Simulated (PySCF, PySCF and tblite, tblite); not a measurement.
# C6H11NSi: a path driven as ring inversion, and NMR exchange, part 3 of 4

PySCF and tblite. Atoms count from 0.

## 17. Barriers, rates and exchange

What the job is given:

```
{"job": {"smiles": "N#CC1CCCC[SiH2]1", "charge": 0, "mult": 1, "motion": "ring", "what": "6-membered ring", "atoms": [2, 3, 4, 5, 6, 7], "ring": [2, 3, 4, 5, 6, 7], "study": "path", "level": {"kind": "nmr", "xc": "BP86", "basis": "pcSseg-1"}, "fields": [80, 500, 800], "first": 3, "seed": 479, "kind": "path"}, "charge": 0, "multiplicity": 1}
N      2.259982     0.937768    -2.044490
C      1.860397     0.815079    -0.978089
C      1.328366     0.660187     0.340473
C      1.076179    -0.823619     0.644786
C      0.028116    -1.444427    -0.277171
C     -1.385860    -0.921927    -0.030130
C     -1.550324     0.543235    -0.438371
Si    -0.315222     1.646873     0.484643
H      2.071509     1.054454     1.040606
H      2.013634    -1.378313     0.539192
H      0.749897    -0.918922     1.683887
H      0.033148    -2.526998    -0.125974
H      0.308921    -1.255087    -1.316495
H     -1.631688    -1.037884     1.028881
H     -2.090625    -1.535752    -0.597813
H     -1.386680     0.629128    -1.514923
H     -2.577807     0.857790    -0.252485
H     -0.630741     1.733079     1.916583
H     -0.171008     2.974586    -0.110572
```

The log of the run:

```text
stationary points (kcal/mol above the start)
  n  kind          group   xTB      DFT    lowest mode
  0  minimum      C1       0.00     0.00      75.1
  1  saddle       C1       4.70     6.63    -107.3
  2  intermediate C1       3.81     5.36      57.5
  3  saddle       C1       4.67     5.43     -74.5
  4  intermediate C1       3.29     3.50      79.4
  5  intermediate C1       3.40     5.09      80.9
  6  saddle       C1       4.43     6.92     -54.6
  7  minimum      C1       0.09     0.71      76.9

GFN2-xTB energies: T/K, barrier G, reaction G (kcal/mol), k forward, k back (1/s)
 150.00     4.78     0.05   1.74e+05   2.06e+05
 200.00     4.85     0.04   9.91e+06   1.08e+07
 250.00     4.93     0.02   1.13e+08   1.17e+08
 298.15     5.02    -0.00   5.48e+08   5.47e+08
 350.00     5.13    -0.02   1.85e+09   1.79e+09
 400.00     5.25    -0.04   4.44e+09   4.21e+09
 500.00     5.51    -0.09   1.52e+10    1.4e+10

BP86/pcSseg-1 + D3(BJ) energies: T/K, barrier G, reaction G (kcal/mol), k forward, k back (1/s)
 150.00     6.99     0.67        166   1.59e+03
 200.00     7.07     0.66   5.95e+04   3.12e+05
 250.00     7.16     0.64   2.02e+06   7.34e+06
 298.15     7.26     0.62   1.95e+07   5.59e+07
 350.00     7.39     0.60   1.11e+08   2.65e+08
 400.00     7.52     0.58   3.89e+08   8.08e+08
 500.00     7.82     0.54   2.22e+09   3.82e+09
```

Barriers by level (kcal/mol; entropies in cal/(mol K)). Zero-point and thermal terms come from xTB in every row. ΔG‡ leaves symmetry out; the rate counts one path and all 3 saddles; effective ΔG‡, where given, is the barrier that would give that rate by Eyring's equation alone:

```tsv
level	ΔE‡	with zero-point	ΔH‡	ΔS‡	ΔG‡ (298 K)	ΔE of reaction	k at 298 K (1/s)	effective ΔG‡
GFN2-xTB	4.67	4.67	4.26	-2.6	5.02	0.09	5.5e+08	5.53
BP86/pcSseg-1 + D3(BJ)	6.92	6.90	6.46	-2.7	7.26	0.71	2e+07	7.51
```

Sites that the driver pairs across this motion, and where their lines would merge (no couplings; faster rotations, inversion at nitrogen or exchange between molecules can average them sooner):

```tsv
nucleus	sites: shielding (ppm)	proton frequency (MHz)	spread (Hz)	coalescence (K)	lines at 298 K
1H	H10: 30.18; H10 (end): 29.18	800	795	150	–
13C	C4: 152.1; C4 (end): 148.2	800	776	150	–
1H	H14: 29.39; H14 (end): 30.29	800	715	150	–
1H	H13: 30.30; H13 (end): 29.47	800	671	149	–
1H	H9: 29.34; H9 (end): 30.10	800	607	149	–
1H	H11: 29.95; H11 (end): 30.62	800	543	148	–
13C	C6: 171.4; C6 (end): 169.1	800	459	147	–
13C	C3: 148.4; C3 (end): 146.2	800	447	146	–
```

Rows that set an atom against itself at the end compare its shielding in the two forms.

## 18. Shieldings, start: PBE0/6-31G*

What the job is given:

```
{"job": {"kind": "nmr", "xc": "PBE0", "basis": "6-31G*", "pop": false}, "charge": 0, "multiplicity": 1}
N      2.259982     0.937768    -2.044490
C      1.860397     0.815079    -0.978089
C      1.328366     0.660187     0.340473
C      1.076179    -0.823619     0.644786
C      0.028116    -1.444427    -0.277171
C     -1.385860    -0.921927    -0.030130
C     -1.550324     0.543235    -0.438371
Si    -0.315222     1.646873     0.484643
H      2.071509     1.054454     1.040606
H      2.013634    -1.378313     0.539192
H      0.749897    -0.918922     1.683887
H      0.033148    -2.526998    -0.125974
H      0.308921    -1.255087    -1.316495
H     -1.631688    -1.037884     1.028881
H     -2.090625    -1.535752    -0.597813
H     -1.386680     0.629128    -1.514923
H     -2.577807     0.857790    -0.252485
H     -0.630741     1.733079     1.916583
H     -0.171008     2.974586    -0.110572
```

The log of the run:

```text
coarse grid: 16024 points
cycle   1  E = -579.0101496757  dE =  9.296e-01  |g| = 5.243e-01  |ddm| = 3.995e+00
cycle   2  E = -578.8920898036  dE =  1.181e-01  |g| = 8.972e-01  |ddm| = 1.416e+00
cycle   3  E = -579.0753787416  dE = -1.833e-01  |g| = 1.880e-01  |ddm| = 9.165e-01
cycle   4  E = -579.0832855494  dE = -7.907e-03  |g| = 4.741e-02  |ddm| = 1.947e-01
cycle   5  E = -579.0838047065  dE = -5.192e-04  |g| = 9.151e-03  |ddm| = 5.680e-02
cycle   6  E = -579.0838266077  dE = -2.190e-05  |g| = 1.938e-03  |ddm| = 1.276e-02
cycle   7  E = -579.0838276305  dE = -1.023e-06  |g| = 3.895e-04  |ddm| = 2.940e-03
final grid: 149264 points
cycle   8  E = -579.0073430090  dE = -3.446e-05  |g| = 8.435e-03  |ddm| = 2.537e-02
cycle   9  E = -579.0073351329  dE =  7.876e-06  |g| = 1.016e-02  |ddm| = 1.919e-02
cycle  10  E = -579.0073623153  dE = -2.718e-05  |g| = 1.046e-03  |ddm| = 1.063e-02
cycle  11  E = -579.0073625008  dE = -1.855e-07  |g| = 5.813e-04  |ddm| = 1.446e-03
cycle  12  E = -579.0073625737  dE = -7.288e-08  |g| = 8.822e-05  |ddm| = 4.951e-04
cycle  13  E = -579.0073625755  dE = -1.854e-09  |g| = 2.535e-05  |ddm| = 1.109e-04
cycle  14  E = -579.0073625757  dE = -1.762e-10  |g| = 4.802e-06  |ddm| = 3.883e-05
converged SCF energy = -579.0073625757

GIAO shielding tensors (ppm)
atom      isotropic    diamagn.    paramagn.     s11        s22        s33       span
  0 N        9.293     344.415    -335.121   -148.148   -122.461    298.490    446.638
  1 C       85.331     256.807    -171.476    -21.814    -12.853    290.659    312.473
  2 C      186.335     247.558     -61.222    171.349    188.792    198.865     27.516
  3 C      167.197     243.811     -76.614    161.442    168.766    171.382      9.940
  4 C      170.675     244.465     -73.790    165.474    170.829    175.723     10.250
  5 C      169.639     243.283     -73.644    163.216    168.064    177.636     14.420
  6 C      187.464     246.457     -58.993    172.031    191.081    199.279     27.248
  7 Si     430.456     882.022    -451.566    420.214    421.459    449.696     29.482
  8 H       30.525      27.268       3.257     26.000     28.035     37.540     11.540
  9 H       30.069      29.670       0.399     24.777     28.722     36.708     11.931
 10 H       30.776      30.391       0.385     27.584     28.670     36.075      8.492
 11 H       30.666      30.287       0.379     25.218     29.177     37.603     12.385
 12 H       30.256      31.798      -1.542     27.185     29.415     34.168      6.984
 13 H       30.803      30.519       0.284     27.295     29.099     36.015      8.720
 14 H       30.138      29.967       0.171     24.618     28.735     37.061     12.443
 15 H       31.100      30.748       0.351     28.256     28.430     36.612      8.355
 16 H       31.425      29.216       2.208     26.340     28.683     39.251     12.912
 17 H       27.873      29.843      -1.969     24.837     25.436     33.347      8.511
 18 H       27.820      29.207      -1.388     24.472     25.522     33.465      8.993
```

Wall time 14 s (1 thread of Intel Xeon 6975P-C, shared host); peak memory 0.71 GiB.

This run: HOMO -7.95 eV, LUMO 0.77 eV; dipole 3.94 D.

## 19. Single-point energy, saddle of leg 1: PBE0/6-31G*

What the job is given:

```
{"job": {"kind": "sp", "xc": "PBE0", "basis": "6-31G*", "pop": false}, "charge": 0, "multiplicity": 1}
N      3.067933     0.994819    -1.384713
C      2.299522     0.838847    -0.550249
C      1.319067     0.630295     0.471448
C      0.998252    -0.867251     0.582675
C      0.024401    -1.318518    -0.504072
C     -1.427202    -1.019373    -0.133982
C     -1.743072     0.471184     0.090120
Si    -0.253854     1.657449     0.042368
H      1.757721     0.983048     1.409843
H      1.926842    -1.440856     0.509287
H      0.563106    -1.068902     1.564422
H      0.123033    -2.396578    -0.653633
H      0.283402    -0.831433    -1.447678
H     -1.662387    -1.578300     0.775357
H     -2.070989    -1.412776    -0.923277
H     -2.459182     0.806791    -0.660134
H     -2.252468     0.587729     1.047301
H     -0.399024     2.712573     1.052748
H     -0.095101     2.251251    -1.287832
```

The log of the run:

```text
coarse grid: 16024 points
cycle   1  E = -579.0004417596  dE =  9.210e-01  |g| = 5.244e-01  |ddm| = 4.005e+00
cycle   2  E = -578.8796327956  dE =  1.208e-01  |g| = 9.074e-01  |ddm| = 1.413e+00
cycle   3  E = -579.0655220631  dE = -1.859e-01  |g| = 1.866e-01  |ddm| = 9.158e-01
cycle   4  E = -579.0733650321  dE = -7.843e-03  |g| = 4.612e-02  |ddm| = 1.901e-01
cycle   5  E = -579.0738567091  dE = -4.917e-04  |g| = 1.037e-02  |ddm| = 5.813e-02
cycle   6  E = -579.0738856970  dE = -2.899e-05  |g| = 1.878e-03  |ddm| = 1.448e-02
cycle   7  E = -579.0738866516  dE = -9.546e-07  |g| = 3.906e-04  |ddm| = 2.825e-03
final grid: 149264 points
cycle   8  E = -578.9972952016  dE = -3.589e-05  |g| = 8.133e-03  |ddm| = 2.731e-02
cycle   9  E = -578.9972888194  dE =  6.382e-06  |g| = 9.622e-03  |ddm| = 1.831e-02
cycle  10  E = -578.9973131393  dE = -2.432e-05  |g| = 9.897e-04  |ddm| = 9.925e-03
cycle  11  E = -578.9973133179  dE = -1.786e-07  |g| = 5.374e-04  |ddm| = 1.439e-03
cycle  12  E = -578.9973133790  dE = -6.110e-08  |g| = 1.060e-04  |ddm| = 4.717e-04
cycle  13  E = -578.9973133816  dE = -2.639e-09  |g| = 2.423e-05  |ddm| = 1.169e-04
cycle  14  E = -578.9973133818  dE = -1.592e-10  |g| = 5.350e-06  |ddm| = 3.736e-05
converged SCF energy = -578.9973133818
```

Wall time 6.9 s (1 thread of Intel Xeon 6975P-C, shared host); peak memory 0.59 GiB.

Key values: HOMO -7.98 eV, LUMO 0.76 eV; dipole 4.58 D.

## 20. Shieldings, end: PBE0/6-31G*

What the job is given:

```
{"job": {"kind": "nmr", "xc": "PBE0", "basis": "6-31G*", "pop": false}, "charge": 0, "multiplicity": 1}
N      3.248211     1.996456    -0.291186
C      2.321058     1.416309     0.048617
C      1.149088     0.698849     0.440307
C      1.190040    -0.736906    -0.101078
C     -0.044002    -1.541634     0.300526
C     -1.325880    -1.072070    -0.384849
C     -1.775391     0.308867     0.093589
Si    -0.420171     1.607789    -0.193610
H      1.133869     0.667511     1.535554
H      1.269252    -0.711418    -1.190969
H      2.084206    -1.240206     0.279539
H     -0.174017    -1.490287     1.384987
H      0.129331    -2.588816     0.040136
H     -2.117569    -1.800085    -0.186646
H     -1.165751    -1.050520    -1.465553
H     -2.693014     0.589177    -0.423443
H     -2.025185     0.251319     1.155077
H     -0.635601     2.826243     0.589104
H     -0.260968     1.905089    -1.619660
```

The log of the run:

```text
coarse grid: 16024 points
cycle   1  E = -579.0091285573  dE =  9.252e-01  |g| = 5.246e-01  |ddm| = 4.013e+00
cycle   2  E = -578.8900091581  dE =  1.191e-01  |g| = 9.064e-01  |ddm| = 1.432e+00
cycle   3  E = -579.0742559252  dE = -1.842e-01  |g| = 1.857e-01  |ddm| = 9.300e-01
cycle   4  E = -579.0820272653  dE = -7.771e-03  |g| = 4.676e-02  |ddm| = 1.898e-01
cycle   5  E = -579.0825331309  dE = -5.059e-04  |g| = 1.141e-02  |ddm| = 6.320e-02
cycle   6  E = -579.0825689980  dE = -3.587e-05  |g| = 1.445e-03  |ddm| = 1.567e-02
cycle   7  E = -579.0825695825  dE = -5.845e-07  |g| = 2.828e-04  |ddm| = 2.242e-03
final grid: 149264 points
cycle   8  E = -579.0070206707  dE = -4.192e-05  |g| = 8.612e-03  |ddm| = 2.952e-02
cycle   9  E = -579.0070133293  dE =  7.341e-06  |g| = 1.023e-02  |ddm| = 1.895e-02
cycle  10  E = -579.0070406121  dE = -2.728e-05  |g| = 1.460e-03  |ddm| = 1.057e-02
cycle  11  E = -579.0070410359  dE = -4.238e-07  |g| = 6.410e-04  |ddm| = 1.917e-03
cycle  12  E = -579.0070411240  dE = -8.803e-08  |g| = 9.571e-05  |ddm| = 5.595e-04
cycle  13  E = -579.0070411262  dE = -2.234e-09  |g| = 2.233e-05  |ddm| = 1.133e-04
cycle  14  E = -579.0070411263  dE = -1.410e-10  |g| = 5.075e-06  |ddm| = 3.561e-05
converged SCF energy = -579.0070411263

GIAO shielding tensors (ppm)
atom      isotropic    diamagn.    paramagn.     s11        s22        s33       span
  0 N       13.038     343.542    -330.504   -138.471   -119.253    296.838    435.309
  1 C       85.808     254.911    -169.104    -20.823    -15.507    293.753    314.576
  2 C      185.564     248.697     -63.134    168.652    188.281    199.758     31.106
  3 C      165.338     243.628     -78.289    157.198    162.173    176.644     19.446
  4 C      167.027     243.210     -76.182    163.719    168.111    169.252      5.533
  5 C      170.229     242.776     -72.548    163.216    169.569    177.900     14.684
  6 C      185.789     245.764     -59.974    172.067    189.334    195.967     23.900
  7 Si     430.807     881.835    -451.028    409.407    429.818    453.196     43.790
  8 H       30.741      29.074       1.666     26.518     30.064     35.640      9.122
  9 H       30.591      30.831      -0.240     27.425     29.586     34.763      7.338
 10 H       29.941      29.687       0.254     24.558     29.397     35.868     11.310
 11 H       31.170      30.449       0.721     27.853     29.697     35.960      8.107
 12 H       30.507      29.638       0.869     25.175     29.130     37.216     12.041
 13 H       30.214      29.466       0.748     24.633     28.820     37.189     12.556
 14 H       30.793      30.214       0.579     27.581     28.967     35.830      8.249
 15 H       31.421      28.810       2.611     26.483     28.721     39.058     12.575
 16 H       31.640      29.792       1.848     27.968     29.322     37.630      9.662
 17 H       27.841      29.051      -1.211     24.496     25.600     33.427      8.931
 18 H       27.823      30.200      -2.376     24.724     26.027     32.719      7.995
```

Wall time 13 s (1 thread of Intel Xeon 6975P-C, shared host); peak memory 0.77 GiB.

Key values: HOMO -7.95 eV, LUMO 0.90 eV; dipole 4.86 D.

## 21. Single-point energy, minimum 1: PBE0/6-31G*

What the job is given:

```
{"job": {"kind": "sp", "xc": "PBE0", "basis": "6-31G*", "pop": false}, "charge": 0, "multiplicity": 1}
N      3.122731     0.907258    -1.318177
C      2.314539     0.797931    -0.514179
C      1.281926     0.652460     0.464441
C      0.923908    -0.833847     0.634887
C      0.029217    -1.318483    -0.504432
C     -1.445947    -0.942668    -0.314930
C     -1.663254     0.435461     0.325348
Si    -0.270411     1.656491    -0.086805
H      1.675546     1.046588     1.406628
H      1.843392    -1.425848     0.656609
H      0.416792    -0.978723     1.590744
H      0.103246    -2.404548    -0.594177
H      0.405294    -0.892504    -1.438329
H     -1.932245    -1.700740     0.304674
H     -1.931910    -0.967698    -1.291909
H     -2.635167     0.825218     0.026087
H     -1.707738     0.325045     1.411070
H     -0.361801     2.880329     0.715212
H     -0.211450     1.976980    -1.513868
```

The log of the run:

```text
coarse grid: 16024 points
cycle   1  E = -579.0006959726  dE =  9.276e-01  |g| = 5.258e-01  |ddm| = 4.006e+00
cycle   2  E = -578.8804177981  dE =  1.203e-01  |g| = 9.071e-01  |ddm| = 1.418e+00
cycle   3  E = -579.0662122758  dE = -1.858e-01  |g| = 1.862e-01  |ddm| = 9.158e-01
cycle   4  E = -579.0739914443  dE = -7.779e-03  |g| = 4.736e-02  |ddm| = 1.920e-01
cycle   5  E = -579.0745091119  dE = -5.177e-04  |g| = 1.061e-02  |ddm| = 6.004e-02
cycle   6  E = -579.0745394278  dE = -3.032e-05  |g| = 1.913e-03  |ddm| = 1.493e-02
cycle   7  E = -579.0745404145  dE = -9.867e-07  |g| = 3.858e-04  |ddm| = 2.872e-03
final grid: 149264 points
cycle   8  E = -578.9990089614  dE = -4.783e-05  |g| = 8.262e-03  |ddm| = 3.152e-02
cycle   9  E = -578.9990027125  dE =  6.249e-06  |g| = 9.715e-03  |ddm| = 1.854e-02
cycle  10  E = -578.9990274679  dE = -2.476e-05  |g| = 1.051e-03  |ddm| = 1.013e-02
cycle  11  E = -578.9990276751  dE = -2.072e-07  |g| = 5.632e-04  |ddm| = 1.569e-03
cycle  12  E = -578.9990277417  dE = -6.665e-08  |g| = 1.244e-04  |ddm| = 5.099e-04
cycle  13  E = -578.9990277452  dE = -3.534e-09  |g| = 2.809e-05  |ddm| = 1.346e-04
cycle  14  E = -578.9990277455  dE = -2.135e-10  |g| = 5.574e-06  |ddm| = 4.217e-05
converged SCF energy = -578.9990277455
```

It took 7 s on 1 thread of Intel Xeon 6975P-C, shared host; peak memory 0.6 GiB.

Key values: HOMO -7.98 eV, LUMO 0.78 eV; dipole 4.55 D.

**Single-point energy, saddle of leg 2: PBE0/6-31G***

What the job is given:

```
{"job": {"kind": "sp", "xc": "PBE0", "basis": "6-31G*", "pop": false}, "charge": 0, "multiplicity": 1}
N      2.708591     0.713181    -1.781289
C      2.090906     0.702481    -0.816893
C      1.294786     0.688395     0.371005
C      0.932956    -0.754045     0.756327
C      0.082423    -1.447084    -0.307058
C     -1.323917    -0.850332    -0.535068
C     -1.649710     0.382500     0.312349
Si    -0.314982     1.716212     0.111016
H      1.900139     1.132182     1.167858
H      1.852111    -1.333410     0.887987
H      0.411796    -0.746418     1.715447
H     -0.015898    -2.497291    -0.023228
H      0.640790    -1.422002    -1.245725
H     -2.075215    -1.618625    -0.336035
H     -1.424484    -0.575943    -1.586967
H     -2.627636     0.760210     0.013278
H     -1.744500     0.094052     1.360654
H     -0.402696     2.738762     1.159040
H     -0.335459     2.317173    -1.222698
```

The log of the run:

```text
coarse grid: 16024 points
cycle   1  E = -578.9995080819  dE =  9.181e-01  |g| = 5.244e-01  |ddm| = 3.999e+00
cycle   2  E = -578.8806103453  dE =  1.189e-01  |g| = 9.012e-01  |ddm| = 1.422e+00
cycle   3  E = -579.0647075727  dE = -1.841e-01  |g| = 1.872e-01  |ddm| = 9.177e-01
cycle   4  E = -579.0725525681  dE = -7.845e-03  |g| = 4.754e-02  |ddm| = 1.936e-01
cycle   5  E = -579.0730742881  dE = -5.217e-04  |g| = 9.874e-03  |ddm| = 5.804e-02
cycle   6  E = -579.0731000424  dE = -2.575e-05  |g| = 2.040e-03  |ddm| = 1.400e-02
cycle   7  E = -579.0731011730  dE = -1.131e-06  |g| = 3.779e-04  |ddm| = 3.055e-03
final grid: 149264 points
cycle   8  E = -578.9985856649  dE = -5.174e-05  |g| = 8.475e-03  |ddm| = 3.085e-02
cycle   9  E = -578.9985788311  dE =  6.834e-06  |g| = 1.000e-02  |ddm| = 1.894e-02
cycle  10  E = -578.9986051054  dE = -2.627e-05  |g| = 9.906e-04  |ddm| = 1.041e-02
cycle  11  E = -578.9986052763  dE = -1.709e-07  |g| = 5.690e-04  |ddm| = 1.481e-03
cycle  12  E = -578.9986053449  dE = -6.859e-08  |g| = 1.188e-04  |ddm| = 5.148e-04
cycle  13  E = -578.9986053481  dE = -3.182e-09  |g| = 2.992e-05  |ddm| = 1.357e-04
cycle  14  E = -578.9986053484  dE = -2.458e-10  |g| = 5.755e-06  |ddm| = 4.399e-05
converged SCF energy = -578.9986053484
```

Wall time 6.9 s (1 thread of Intel Xeon 6975P-C, shared host); peak memory 0.6 GiB.

Key values: HOMO -7.98 eV, LUMO 0.76 eV; dipole 4.33 D.

[end of part 3 of 4]
